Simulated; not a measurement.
# IrC: from a guess to a relaxed structure, part 2 of 3

Where does this trial cell of IrC go when cell and atoms are let free?

DFT PBE, scalar-relativistic, plane waves, PAW. Earlier steps stand in the parts before.

## Step 3: Coarse relaxation

File input.yaml:

```yaml
crystal:
  lattice:
    - [3.238409, 0.0, 0.0]
    - [0.0, 3.238409, 0.0]
    - [0.0, 0.0, 14.0]
  atoms:
    - { symbol: Ir, position: [0.0, 0.0, 0.5] }
    - { symbol: C, position: [0.5, 0.5, 0.5] }
  periodic: [true, true, false]
basis:
  ecutwfc: 420
kpoints:
  mp_grid: { grid: [6, 6, 1] }
hamiltonian:
  xc: pbe
scf:
  occupations: { method: gaussian, width: 0.1 }
  lower_state_search: "off"
output:
  forces: true
  stress: true
  eigenvalues: true
relax:
  adjacent_minimum: "off"
  f_tol: 0.04
  max_steps: 70
  cell: { stress_2d_tol: 0.16 }
```

Command:

```console
> dft run input.yaml --threads 1 --pin off --max-ram 2048MiB --backend cpu --events-out ev --progress --plain --runs-dir out
```

What it wrote:

```text
Warning: crystal.periodic: the lattice vector that does not repeat stood 0.000° off the slab's normal, 14.000 Å along it as the deck builds it. The run solves the slab on a vector along the normal, 23.800 Å long, with every atom where it was (on the deck's vector they left 14.00 Å outside them, and the widest stretch free of ions among them is 0.00 Å). A fractional position that the run reports is one of the run's cell, which starts as this one, and not of the deck's: it goes into a deck with that cell's vectors. The slab on that cell runs as it stands in a deck that lists each atom with its symbol and moment, types crystal.periodic and leaves out crystal.checkpoint, crystal.saddle_side, crystal.structure_sha256, crystal.space_group, crystal.setting, crystal.reduce_to_primitive, crystal.supercell, crystal.defects and each atom's wyckoff. Where those keys changed the vectors of the plane, lay the indices of each lattice_plane and lattice_line anew on these rows. Along the normal they count this vector already. An outside_sphere can name other atoms there (type this run's as sites). In the order of the run's atom list the slab is: crystal.lattice: [[3.238409, 0.0, 0.0], [0.0, 3.238409, 0.0], [0.0, 0.0, 23.8]]; position: [0.0, 0.0, 0.2941176470588235]; position: [0.5, 0.5, 0.2941176470588235];
Warning: RAYON_NUM_THREADS=1 ignored (pool sized by the plan → 1); use --threads N
crystal.periodic: the lattice vector that does not repeat stood 0.000° off the slab's normal, 14.000 Å along it as the deck builds it. The run solves the slab on a vector along the normal, 23.800 Å long, with every atom where it was (on the deck's vector they left 14.00 Å outside them, and the widest stretch free of ions among them is 0.00 Å). A fractional position that the run reports is one of the run's cell, which starts as this one, and not of the deck's: it goes into a deck with that cell's vectors. The slab on that cell runs as it stands in a deck that lists each atom with its symbol and moment, types crystal.periodic and leaves out crystal.checkpoint, crystal.saddle_side, crystal.structure_sha256, crystal.space_group, crystal.setting, crystal.reduce_to_primitive, crystal.supercell, crystal.defects and each atom's wyckoff. Where those keys changed the vectors of the plane, lay the indices of each lattice_plane and lattice_line anew on these rows. Along the normal they count this vector already. An outside_sphere can name other atoms there (type this run's as sites). In the order of the run's atom list the slab is: crystal.lattice: [[3.238409, 0.0, 0.0], [0.0, 3.238409, 0.0], [0.0, 0.0, 23.8]]; position: [0.0, 0.0, 0.2941176470588235]; position: [0.5, 0.5, 0.2941176470588235];
Engine: dft, x86_64-unknown-linux-gnu
Pseudopotentials: kind: paw
Pseudopotential: Ir, paw, valence charge 17, recommended cutoff 420 eV (normal), Ir.paw
Pseudopotential: C, paw, valence charge 4, recommended cutoff 420 eV (normal), C.paw
Functional definition: PBE
  parameter kappa = 0.804
  parameter beta = 0.06672455060314922
  exchange = pbe_x(kappa = kappa, mu = beta*pi^2/3)
  correlation = pbe_c(beta = beta)
Crystal: 2 atoms, lattice volume = 249.598 Å³
Basis set: ecut = 420 eV, 4927 PW (Γ), exchange–correlation on 48×48×320 points (8 copies of the dense FFT grid, shifted against one another)
Bands: 15, of which v1, the nominal top of the filled ones, is band 11 counted from 1 (10 counted from 0)
Symmetry: 16 space group operations
Space group: P4/mmm (ITA 123), of the structure as read, at distance tolerance 6.3e-5 Å
k-points: 10 of 36
Non-local potential: Ir, projectors of the file, l = 0: 3, l = 1: 2, l = 2: 2, l = 3: 1
Non-local potential: C, projectors of the file, l = 0: 2, l = 1: 2, l = 2: 1
PAW form: soft (Blöchl's): semilocal exchange-correlation on the pseudo side does not see the compensation charge
PAW one-centre angular grid: Ir, 590 points (default); XC on 64 Gauss nodes
PAW one-centre angular grid: C, 110 points (default); XC on 64 Gauss nodes
Initial density: superposition of atomic densities (neutral atoms: chi_scale 0, normalization atom), corrected by the library's trained network
Initial wavefunctions: pseudopotential atomic-orbital guess
Functional: x = pbe(κ = 0.804, μ = 0.2195149727645171), c = pbe(β = 0.06672455060314922)
SCF iter   1: F=—  HF=-12181.582045 eV  |F-HF|=—  |Δ(HF+E_count)|=         —  Δρ=4.86e-3  dr2=3.51e-2  ethr=1.77e-3  ⟨swp⟩=9.9  Hψ=1214  notcnv=0
preconditioner: auto → LDOS  [metal: Δε(μ)=0.052 eV  Ē_g=7.256 eV  σ=0.100 eV  W_gap=0.29  n_scr=12 (ndim 8)  ℏωp=8.5 eV  f_vac=0.812  D(μ)=3.98/eV (n_scr^D=12)  β→1.0]
SCF iter   2: F=—  HF=-12181.577864 eV  |F-HF|=—  |Δ(HF+E_count)|=   4.18e-3  Δρ=2.27e-3  dr2=1.44e-2  ethr=1.67e-4  ⟨swp⟩=3.4  Hψ=421  notcnv=0  defer=1
SCF iter   3: F=—  HF=-12181.575705 eV  |F-HF|=—  |Δ(HF+E_count)|=   2.16e-3  Δρ=9.96e-4  dr2=1.42e-3  ethr=6.85e-5  ⟨swp⟩=2.7  Hψ=274  notcnv=0  defer=1
SCF iter   4: F=—  HF=-12181.576040 eV  |F-HF|=—  |Δ(HF+E_count)|=   3.35e-4  Δρ=3.96e-4  dr2=5.58e-4  ethr=6.75e-6  ⟨swp⟩=2.2  Hψ=210  notcnv=0  defer=1
SCF iter   5: F=—  HF=-12181.576028 eV  |F-HF|=—  |Δ(HF+E_count)|=   1.27e-5  Δρ=8.26e-5  dr2=1.37e-5  ethr=2.65e-6  ⟨swp⟩=2.7  Hψ=227  notcnv=0  defer=1
SCF iter   6: F=—  HF=-12181.576059 eV  |F-HF|=—  |Δ(HF+E_count)|=   3.17e-5  Δρ=2.40e-5  dr2=1.49e-6  ethr=6.54e-8  ⟨swp⟩=3.7  Hψ=325  notcnv=0  defer=1
iter 7 did not close the SCF: its close was put off until two iterations running show no level that it waits for move by more than its bar (scf_convergence_deferred on its scf_iter line)
SCF iter   7: F=-12181.576060 eV  HF=-12181.576060 eV  |F-HF|=6.97e-8  |Δ(HF+E_count)|=   7.09e-7  Δρ=4.75e-6  dr2=3.42e-8  ethr=4.76e-10  ⟨swp⟩=11.3  Hψ=1084  notcnv=0
iter 8 did not close the SCF: its close was put off until two iterations running show no level that it waits for move by more than its bar (scf_convergence_deferred on its scf_iter line)
SCF iter   8: F=-12181.576060 eV  HF=-12181.576060 eV  |F-HF|=9.77e-9  |Δ(HF+E_count)|=   6.88e-8  Δρ=5.85e-7  dr2=1.36e-9  ethr=1.63e-10  ⟨swp⟩=4.6  Hψ=683  notcnv=0
SCF iter   9: F=-12181.576060 eV  HF=-12181.576060 eV  |F-HF|=8.20e-10  |Δ(HF+E_count)|=   9.37e-9  Δρ=1.41e-7  dr2=7.08e-11  ethr=6.46e-12  ⟨swp⟩=3.2  Hψ=566  notcnv=0
SCF 1 converged in 9 iterations: F = -12181.576060 eV  dr2 = 7.08e-11
relax step   1: F+E_penalty+E_count = -12181.57606016 eV  Δ(F+E_penalty+E_count) = +0.000e0 eV  max|allowed force component| = 2.682e-29 eV/Å  Δτ_max = 0.0000 Å  P = -19.698 N/m  Ω = 249.598 Å³  fix = [c, alpha, beta]  reactions: c +0.000 N/m  (9 SCF iters, dr2 threshold 1.00e-7 eV, accepted)
Crystal: 2 atoms, lattice volume = 225.504 Å³
Basis set: ecut = 420 eV, 4439 PW (Γ), exchange–correlation on 48×48×320 points (8 copies of the dense FFT grid, shifted against one another)
Initial density: handed on by an earlier stage of this run
Initial wavefunctions: those handed on with the density
iter 1 solved again at ethr=1.06e-3 eV; its pass at ethr=3.10e-3 eV (dr2=2.23e-1 eV) is discarded
SCF iter   1: F=—  HF=-12182.772413 eV  |F-HF|=—  |Δ(HF+E_count)|=         —  Δρ=8.75e-3  dr2=2.24e-1  ethr=1.06e-3  ⟨swp⟩=2.0  Hψ=1200  notcnv=0
preconditioner: auto → LDOS  [metal: Δε(μ)=0.051 eV  Ē_g=8.190 eV  σ=0.100 eV  W_gap=0.27  n_scr=12 (ndim 8)  ℏωp=8.9 eV  f_vac=0.806  D(μ)=4.10/eV (n_scr^D=12)  β→1.0]
SCF iter   2: F=—  HF=-12182.738840 eV  |F-HF|=—  |Δ(HF+E_count)|=   3.36e-2  Δρ=4.50e-3  dr2=6.59e-2  ethr=1.06e-3  ⟨swp⟩=3.0  Hψ=223  notcnv=0
SCF iter   3: F=—  HF=-12182.734294 eV  |F-HF|=—  |Δ(HF+E_count)|=   4.55e-3  Δρ=2.74e-3  dr2=8.74e-3  ethr=3.14e-4  ⟨swp⟩=2.7  Hψ=273  notcnv=0
SCF iter   4: F=—  HF=-12182.732430 eV  |F-HF|=—  |Δ(HF+E_count)|=   1.86e-3  Δρ=3.28e-4  dr2=1.27e-4  ethr=4.16e-5  ⟨swp⟩=3.0  Hψ=340  notcnv=0
SCF iter   5: F=—  HF=-12182.732639 eV  |F-HF|=—  |Δ(HF+E_count)|=   2.09e-4  Δρ=5.88e-5  dr2=4.03e-6  ethr=6.04e-7  ⟨swp⟩=3.6  Hψ=377  notcnv=0
SCF iter   6: F=—  HF=-12182.732652 eV  |F-HF|=—  |Δ(HF+E_count)|=   1.33e-5  Δρ=1.62e-5  dr2=6.88e-7  ethr=1.92e-8  ⟨swp⟩=3.0  Hψ=307  notcnv=0
SCF iter   7: F=-12182.732653 eV  HF=-12182.732653 eV  |F-HF|=1.54e-7  |Δ(HF+E_count)|=   5.73e-7  Δρ=4.11e-6  dr2=2.31e-8  ethr=9.52e-10  ⟨swp⟩=13.0  Hψ=946  notcnv=0
SCF 2 converged in 7 iterations: F = -12182.732653 eV  dr2 = 2.31e-8
relax step   2: F+E_penalty+E_count = -12182.73265311 eV  Δ(F+E_penalty+E_count) = -1.157e0 eV  max|allowed force component| = 6.311e-30 eV/Å  Δτ_max = 0.0000 Å  P = -16.157 N/m  Ω = 225.504 Å³  energy of the carried Pulay correction = +4.012e-3 eV  fix = [c, alpha, beta]  reactions: c +0.000 N/m  (7 SCF iters, dr2 threshold 2.00e-7 eV, accepted)
Crystal: 2 atoms, lattice volume = 202.966 Å³
Basis set: ecut = 420 eV, 3907 PW (Γ), exchange–correlation on 48×48×320 points (8 copies of the dense FFT grid, shifted against one another)
iter 1 solved again at ethr=9.66e-4 eV; its pass at ethr=3.10e-3 eV (dr2=2.03e-1 eV) is discarded
SCF iter   1: F=—  HF=-12183.501151 eV  |F-HF|=—  |Δ(HF+E_count)|=         —  Δρ=9.96e-3  dr2=2.03e-1  ethr=9.66e-4  ⟨swp⟩=1.3  Hψ=1251  notcnv=0
preconditioner: auto → LDOS  [insulator: Δε(μ)=0.153 eV  Ē_g=9.217 eV  σ=0.100 eV  W_gap=0.71  n_scr=14 (ndim 8)  ℏωp=9.4 eV  f_vac=0.807  D(μ)=3.19/eV (n_scr^D=12)  ε∞_Penn≈2.0  β→1.0]
SCF iter   2: F=—  HF=-12183.471452 eV  |F-HF|=—  |Δ(HF+E_count)|=   2.97e-2  Δρ=5.55e-3  dr2=7.23e-2  ethr=9.66e-4  ⟨swp⟩=2.9  Hψ=226  notcnv=0
SCF iter   3: F=—  HF=-12183.463491 eV  |F-HF|=—  |Δ(HF+E_count)|=   7.96e-3  Δρ=2.74e-3  dr2=7.69e-3  ethr=3.44e-4  ⟨swp⟩=2.8  Hψ=306  notcnv=0
SCF iter   4: F=—  HF=-12183.461862 eV  |F-HF|=—  |Δ(HF+E_count)|=   1.63e-3  Δρ=4.38e-4  dr2=3.99e-4  ethr=3.66e-5  ⟨swp⟩=3.3  Hψ=340  notcnv=0
SCF iter   5: F=—  HF=-12183.461842 eV  |F-HF|=—  |Δ(HF+E_count)|=   1.97e-5  Δρ=1.09e-4  dr2=1.23e-5  ethr=1.90e-6  ⟨swp⟩=3.6  Hψ=331  notcnv=0
SCF iter   6: F=—  HF=-12183.461880 eV  |F-HF|=—  |Δ(HF+E_count)|=   3.86e-5  Δρ=2.27e-5  dr2=1.16e-6  ethr=5.86e-8  ⟨swp⟩=3.3  Hψ=309  notcnv=0
SCF iter   7: F=-12183.461881 eV  HF=-12183.461881 eV  |F-HF|=1.28e-7  |Δ(HF+E_count)|=   6.88e-7  Δρ=6.64e-6  dr2=6.52e-8  ethr=9.52e-10  ⟨swp⟩=13.9  Hψ=1051  notcnv=0
SCF 3 converged in 7 iterations: F = -12183.461881 eV  dr2 = 6.52e-8
relax step   3: F+E_penalty+E_count = -12183.46188130 eV  Δ(F+E_penalty+E_count) = -7.292e-1 eV  max|allowed force component| = 2.445e-29 eV/Å  Δτ_max = 0.0000 Å  P = -6.981 N/m  Ω = 202.966 Å³  energy of the carried Pulay correction = +8.153e-3 eV  fix = [c, alpha, beta]  reactions: c +0.000 N/m  (7 SCF iters, dr2 threshold 2.00e-7 eV, accepted)
Crystal: 2 atoms, lattice volume = 188.006 Å³
Basis set: ecut = 420 eV, 3715 PW (Γ), exchange–correlation on 48×48×320 points (8 copies of the dense FFT grid, shifted against one another)
iter 1 solved again at ethr=7.46e-4 eV; its pass at ethr=3.10e-3 eV (dr2=1.57e-1 eV) is discarded
SCF iter   1: F=—  HF=-12183.544472 eV  |F-HF|=—  |Δ(HF+E_count)|=         —  Δρ=8.70e-3  dr2=1.58e-1  ethr=7.46e-4  ⟨swp⟩=1.9  Hψ=1183  notcnv=0
preconditioner: auto → LDOS  [insulator: Δε(μ)=0.213 eV  Ē_g=10.061 eV  σ=0.100 eV  W_gap=0.59  n_scr=14 (ndim 8)  ℏωp=9.8 eV  f_vac=0.808  D(μ)=1.89/eV (n_scr^D=10)  ε∞_Penn≈1.9  β→1.0]
SCF iter   2: F=—  HF=-12183.512165 eV  |F-HF|=—  |Δ(HF+E_count)|=   3.23e-2  Δρ=4.31e-3  dr2=2.10e-2  ethr=7.46e-4  ⟨swp⟩=3.8  Hψ=272  notcnv=0
SCF iter   3: F=—  HF=-12183.512944 eV  |F-HF|=—  |Δ(HF+E_count)|=   7.79e-4  Δρ=1.44e-3  dr2=4.59e-3  ethr=9.99e-5  ⟨swp⟩=2.6  Hψ=287  notcnv=0
SCF iter   4: F=—  HF=-12183.512666 eV  |F-HF|=—  |Δ(HF+E_count)|=   2.78e-4  Δρ=3.17e-4  dr2=1.51e-4  ethr=2.19e-5  ⟨swp⟩=3.0  Hψ=294  notcnv=0
SCF iter   5: F=—  HF=-12183.512719 eV  |F-HF|=—  |Δ(HF+E_count)|=   5.25e-5  Δρ=8.95e-5  dr2=1.55e-5  ethr=7.20e-7  ⟨swp⟩=3.5  Hψ=357  notcnv=0  defer=1
SCF iter   6: F=—  HF=-12183.512716 eV  |F-HF|=—  |Δ(HF+E_count)|=   3.08e-6  Δρ=1.49e-5  dr2=4.74e-7  ethr=7.37e-8  ⟨swp⟩=3.5  Hψ=305  notcnv=0  defer=1
SCF iter   7: F=-12183.512716 eV  HF=-12183.512716 eV  |F-HF|=4.11e-9  |Δ(HF+E_count)|=   1.40e-7  Δρ=3.01e-6  dr2=1.91e-8  ethr=9.52e-10  ⟨swp⟩=13.3  Hψ=1002  notcnv=0
SCF 4 converged in 7 iterations: F = -12183.512716 eV  dr2 = 1.91e-8
relax step   4: F+E_penalty+E_count = -12183.51271576 eV  Δ(F+E_penalty+E_count) = -5.083e-2 eV  max|allowed force component| = 1.578e-30 eV/Å  Δτ_max = 0.0000 Å  P = +5.711 N/m  Ω = 188.006 Å³  energy of the carried Pulay correction = +1.114e-2 eV  fix = [c, alpha, beta]  reactions: c +0.000 N/m  (7 SCF iters, dr2 threshold 2.00e-7 eV, accepted)
Crystal: 2 atoms, lattice volume = 193.566 Å³
Basis set: ecut = 420 eV, 3795 PW (Γ), exchange–correlation on 48×48×320 points (8 copies of the dense FFT grid, shifted against one another)
iter 1 solved again at ethr=9.97e-5 eV; its pass at ethr=3.10e-3 eV (dr2=2.09e-2 eV) is discarded
SCF iter   1: F=—  HF=-12183.558576 eV  |F-HF|=—  |Δ(HF+E_count)|=         —  Δρ=3.09e-3  dr2=2.19e-2  ethr=9.97e-5  ⟨swp⟩=2.9  Hψ=1111  notcnv=0
preconditioner: auto → LDOS  [insulator: Δε(μ)=0.131 eV  Ē_g=9.659 eV  σ=0.100 eV  W_gap=0.64  n_scr=14 (ndim 8)  ℏωp=9.6 eV  f_vac=0.810  D(μ)=1.72/eV (n_scr^D=8)  ε∞_Penn≈2.0  β→1.0]
SCF iter   2: F=—  HF=-12183.553260 eV  |F-HF|=—  |Δ(HF+E_count)|=   5.32e-3  Δρ=1.33e-3  dr2=1.94e-3  ethr=9.97e-5  ⟨swp⟩=2.3  Hψ=255  notcnv=0
SCF iter   3: F=—  HF=-12183.553179 eV  |F-HF|=—  |Δ(HF+E_count)|=   8.09e-5  Δρ=3.70e-4  dr2=3.29e-4  ethr=9.24e-6  ⟨swp⟩=2.8  Hψ=285  notcnv=0
SCF iter   4: F=—  HF=-12183.553163 eV  |F-HF|=—  |Δ(HF+E_count)|=   1.59e-5  Δρ=5.50e-5  dr2=3.57e-6  ethr=1.57e-6  ⟨swp⟩=3.3  Hψ=261  notcnv=0
SCF iter   5: F=—  HF=-12183.553212 eV  |F-HF|=—  |Δ(HF+E_count)|=   4.86e-5  Δρ=2.47e-5  dr2=1.34e-6  ethr=9.52e-10  ⟨swp⟩=17.0  Hψ=1257  notcnv=0
SCF iter   6: F=-12183.553212 eV  HF=-12183.553212 eV  |F-HF|=5.75e-8  |Δ(HF+E_count)|=   1.12e-7  Δρ=6.92e-6  dr2=1.16e-7  ethr=9.52e-10  ⟨swp⟩=6.7  Hψ=815  notcnv=0
SCF 5 converged in 6 iterations: F = -12183.553212 eV  dr2 = 1.16e-7
relax step   5: F+E_penalty+E_count = -12183.55321158 eV  Δ(F+E_penalty+E_count) = -4.050e-2 eV  max|allowed force component| = 3.451e-30 eV/Å  Δτ_max = 0.0000 Å  P = +0.170 N/m  Ω = 193.566 Å³  energy of the carried Pulay correction = +1.001e-2 eV  fix = [c, alpha, beta]  reactions: c +0.000 N/m  (6 SCF iters, dr2 threshold 2.00e-7 eV, accepted)
Crystal: 2 atoms, lattice volume = 193.755 Å³
iter 1 solved again at ethr=1.17e-7 eV; its pass at ethr=3.10e-3 eV (dr2=2.46e-5 eV) is discarded
SCF iter   1: F=—  HF=-12183.553213 eV  |F-HF|=—  |Δ(HF+E_count)|=         —  Δρ=1.03e-4  dr2=2.44e-5  ethr=1.17e-7  ⟨swp⟩=4.3  Hψ=1015  notcnv=0
preconditioner: auto → LDOS  [metal: Δε(μ)=0.088 eV  Ē_g=9.675 eV  σ=0.100 eV  W_gap=0.44  n_scr=14 (ndim 8)  ℏωp=9.6 eV  f_vac=0.809  D(μ)=1.99/eV (n_scr^D=10)  β→1.0]
SCF iter   2: F=—  HF=-12183.553214 eV  |F-HF|=—  |Δ(HF+E_count)|=   3.94e-7  Δρ=4.89e-5  dr2=2.88e-6  ethr=1.16e-7  ⟨swp⟩=2.5  Hψ=200  notcnv=0
SCF iter   3: F=—  HF=-12183.553215 eV  |F-HF|=—  |Δ(HF+E_count)|=   1.66e-6  Δρ=1.31e-5  dr2=4.57e-7  ethr=1.37e-8  ⟨swp⟩=2.5  Hψ=218  notcnv=0
SCF iter   4: F=-12183.553216 eV  HF=-12183.553215 eV  |F-HF|=9.21e-8  |Δ(HF+E_count)|=   1.67e-7  Δρ=2.96e-6  dr2=1.05e-8  ethr=3.46e-10  ⟨swp⟩=12.9  Hψ=1012  notcnv=0
SCF 6 converged in 4 iterations: F = -12183.553216 eV  dr2 = 1.05e-8
relax step   6: F+E_penalty+E_count = -12183.55321550 eV  Δ(F+E_penalty+E_count) = -3.921e-6 eV  max|allowed force component| = 1.578e-30 eV/Å  Δτ_max = 0.0000 Å  P = -0.001 N/m  Ω = 193.755 Å³  energy of the carried Pulay correction = +9.967e-3 eV  fix = [c, alpha, beta]  reactions: c +0.000 N/m  (4 SCF iters, dr2 threshold 7.26e-8 eV, accepted)
Basis set: ecut = 420 eV, 3795 PW (Γ), exchange–correlation on 40×40×320 points (8 copies of the dense FFT grid, shifted against one another)
Initial wavefunctions: pseudopotential atomic-orbital guess (no wavefunctions were taken with the density)
iter 1 solved again at ethr=4.81e-7 eV; its pass at ethr=3.10e-3 eV (dr2=1.01e-4 eV) is discarded
SCF iter   1: F=—  HF=-12183.547022 eV  |F-HF|=—  |Δ(HF+E_count)|=         —  Δρ=3.44e-4  dr2=3.29e-5  ethr=4.81e-7  ⟨swp⟩=5.8  Hψ=1946  notcnv=0
preconditioner: auto → LDOS  [metal: Δε(μ)=0.087 eV  Ē_g=9.676 eV  σ=0.100 eV  W_gap=0.44  n_scr=14 (ndim 8)  ℏωp=9.6 eV  f_vac=0.809  D(μ)=1.99/eV (n_scr^D=10)  β→1.0]
SCF iter   2: F=—  HF=-12183.547039 eV  |F-HF|=—  |Δ(HF+E_count)|=   1.72e-5  Δρ=5.68e-5  dr2=3.48e-6  ethr=1.57e-7  ⟨swp⟩=2.2  Hψ=286  notcnv=0
SCF iter   3: F=—  HF=-12183.547030 eV  |F-HF|=—  |Δ(HF+E_count)|=   9.10e-6  Δρ=2.05e-5  dr2=8.80e-7  ethr=1.66e-8  ⟨swp⟩=3.7  Hψ=352  notcnv=0
SCF iter   4: F=—  HF=-12183.547040 eV  |F-HF|=—  |Δ(HF+E_count)|=   1.04e-5  Δρ=4.73e-6  dr2=4.86e-8  ethr=4.19e-9  ⟨swp⟩=3.3  Hψ=286  notcnv=0
SCF iter   5: F=—  HF=-12183.547040 eV  |F-HF|=—  |Δ(HF+E_count)|=  2.13e-10  Δρ=1.17e-6  dr2=3.01e-9  ethr=2.31e-10  ⟨swp⟩=2.9  Hψ=297  notcnv=0
SCF iter   6: F=—  HF=-12183.547040 eV  |F-HF|=—  |Δ(HF+E_count)|=   2.57e-9  Δρ=5.41e-7  dr2=5.36e-10  ethr=1.43e-11  ⟨swp⟩=3.1  Hψ=276  notcnv=0
SCF iter   7: F=-12183.547040 eV  HF=-12183.547040 eV  |F-HF|=4.46e-10  |Δ(HF+E_count)|=   5.11e-9  Δρ=1.96e-7  dr2=4.24e-11  ethr=1.00e-12  ⟨swp⟩=11.3  Hψ=904  notcnv=0
SCF 7 converged in 7 iterations: F = -12183.547040 eV  dr2 = 4.24e-11
relax step   7: F+E_penalty+E_count = -12183.54704005 eV  Δ(F+E_penalty+E_count) = +6.175e-3 eV  max|allowed force component| = 2.367e-30 eV/Å  Δτ_max = 0.0000 Å  P = -0.064 N/m  Ω = 193.755 Å³  fix = [c, alpha, beta]  reactions: c +0.000 N/m  stress off target by 6.43e-2 N/m on what of the cell is left free  SCF on the basis re-selected at this cell (its energy is not comparable with the rows above)  (7 SCF iters)
basis re-selected at this cell: Δ(F+E_penalty+E_count) = +6.175e-3 eV, ΔP = -0.063 N/m vs the last step (what re-selecting the basis moved, of the pressure what is left beyond the Pulay correction that the steps carried, after the strain that the cell walked since its last selection, with what the two solves' SCF thresholds leave and, on support functions, any second-order correction that the steps lacked; it is no measure of the basis error at this ecutwfc). The dense FFT grid was sized anew with the basis: this SCF ran on 20×20×160 points, the steps before it on 24×24×160, so part of this shift can come from that change (see relax.cell in the input reference). This SCF's stress stands 6.43e-2 N/m from its target on what of the cell is left free (relax.cell.stress_2d_tol is 1.60e-1 N/m) and its largest allowed force component is 2.37e-30 eV/Å (relax.f_tol is 4.00e-2 eV/Å): within both
SCF converged after 7 iterations
Free energy (F): -12183.547040 eV
Harris-Foulkes:  -12183.547040 eV  (|F-HF|=4.46e-10)
Internal energy: -12183.537078 eV  (E = F + TS)
E sigma→0 (E₀):  -12183.542059 eV
Entropy (-TS):   -0.009962 eV (-4.981 meV/atom)
Fermi energy:    -5.329544 eV
--- Per-component energies (eV) ---
  E_band       = -664.976773
  E_kinetic    = 707.679152
  E_local      = -27881.898020  (includes V_loc(G=0)·N_el)
  E_nonlocal   = 100.257861
  E_hartree    = 13501.607863
  E_xc         = -313.596132
  E_vxc        = -356.251212  (∫ρ·V_xc dr)
  E_paw        = -9322.201405  (= ΣΔE_a)
  E_vpaw       = -237.980150  (= ΣTr[D̂ρ^β])
  E_aug_tail   = 0.000061  (compensation charges beyond the density's cutoff)
  E_ewald      = 11024.613542
  E_smearing   = -0.009962  (= −TS)
  E_closure    = -0.000000  (closes the sum)
  Σ components = -12183.547040   (vs F -12183.547040, Δ=0.00e0)
--- Forces (eV/Å), atoms counted from 1 ---
  atom   1  Ir    -0.00000000    -0.00000000     0.00000000
  atom   2  C     -0.00000000     0.00000000     0.00000000
  max |Σ_I F_I| component: 4.73e-30 eV/Å
--- 2D stress c σ (N/m, compression-positive) ---
       -0.064277       0.000000       0.000000
        0.000000      -0.064277       0.000000
        0.000000       0.000000       0.000000
  P = ½ c Tr σ = -0.0643 N/m
--- Band table (eV; the first three rows and the last of 10) ---
  k-point 0: bands = ["-98.1553", "-55.3747", "-55.3747", "-54.2316", "-19.9152", "-11.6520", "-8.6894", "-7.7375", "-7.6871", "-6.7112", "-6.7112", "-6.2408", "-6.2408", "-0.8072", "-0.4987"]
  k-point 1: bands = ["-98.1522", "-55.4469", "-55.3658", "-54.2251", "-19.3145", "-11.7695", "-10.2004", "-9.6331", "-7.7148", "-6.6298", "-6.5304", "-5.5469", "-2.8436", "-0.3782", "-0.0113"]
  k-point 2: bands = ["-98.1461", "-55.5892", "-55.3480", "-54.2120", "-17.7208", "-13.0673", "-12.1671", "-10.7200", "-7.2814", "-6.4615", "-5.9833", "-3.5918", "0.3554 (0.3555°)", "1.2772", "1.4348"]
  k-point 9: bands = ["-98.1307", "-55.6234", "-55.6234", "-54.1814", "-18.5477", "-9.2667", "-9.2667", "-8.7529", "-8.7529", "-6.4542", "-6.1367", "-5.3489", "-0.6431", "0.1238", "4.7486"]
  ° read free of the cell's end (the report's vacuum.weakly_bound_levels)
--- Relaxed structure (6 steps of the walk, 6 accepted, 1 SCFs on fresh bases) ---
  F+E_penalty+E_count = -12183.54704005 eV   max|allowed force component| = 2.367e-30 eV/Å   (the final SCF, on the basis selected at the relaxed cell)
  cell:  # Å, volume = 193.7548 Å³
    - [2.853236561423259, 3.838519690211233e-34, 0.0]
    - [3.838519690211233e-34, 2.853236561423259, 0.0]
    - [0.0, 0.0, 23.8]
  atoms:
    - { symbol: Ir, position: [-1.0817800224777176e-46, 6.761125140485735e-48, 0.2941176470588235] }
    - { symbol: C, position: [0.5000000000000001, 0.5000000000000001, 0.2941176470588235] }
```

Wall time 16 s (1 thread of AMD EPYC 7B13 (Zen 3), shared host); peak memory 0.49 GiB.

Step by step:

```
step  energy from step 1 (eV/cell)  largest force component (eV/Å)  area (Å²)
   1                        0.0000                          0.0000     10.487
   2                       -1.1566                          0.0000      9.475
   3                       -1.8858                          0.0000      8.528
   4                       -1.9367                          0.0000      7.899
   5                       -1.9772                          0.0000      8.133
   6                       -1.9772                          0.0000      8.141
   7                       -1.9710                          0.0000      8.141
```

Step 1 is the start. The plane-wave basis is chosen anew at step 7, where the geometry repeats and the energy can jump. The program itself set the box along c to 23.8 Å, to cut off the images.

```csv
,before,after
a (Å),3.238,2.853
b (Å),3.238,2.853
γ (°),90.0,90.0
area (Å²/atom),5.24,4.07
thickness between outermost nuclei (Å),0.00,0.00
shortest distance (Å),2.290,2.018
layer group,p4/mmm (No. 61),p4/mmm (No. 61)
```

(Continued in part 3 of 3.)
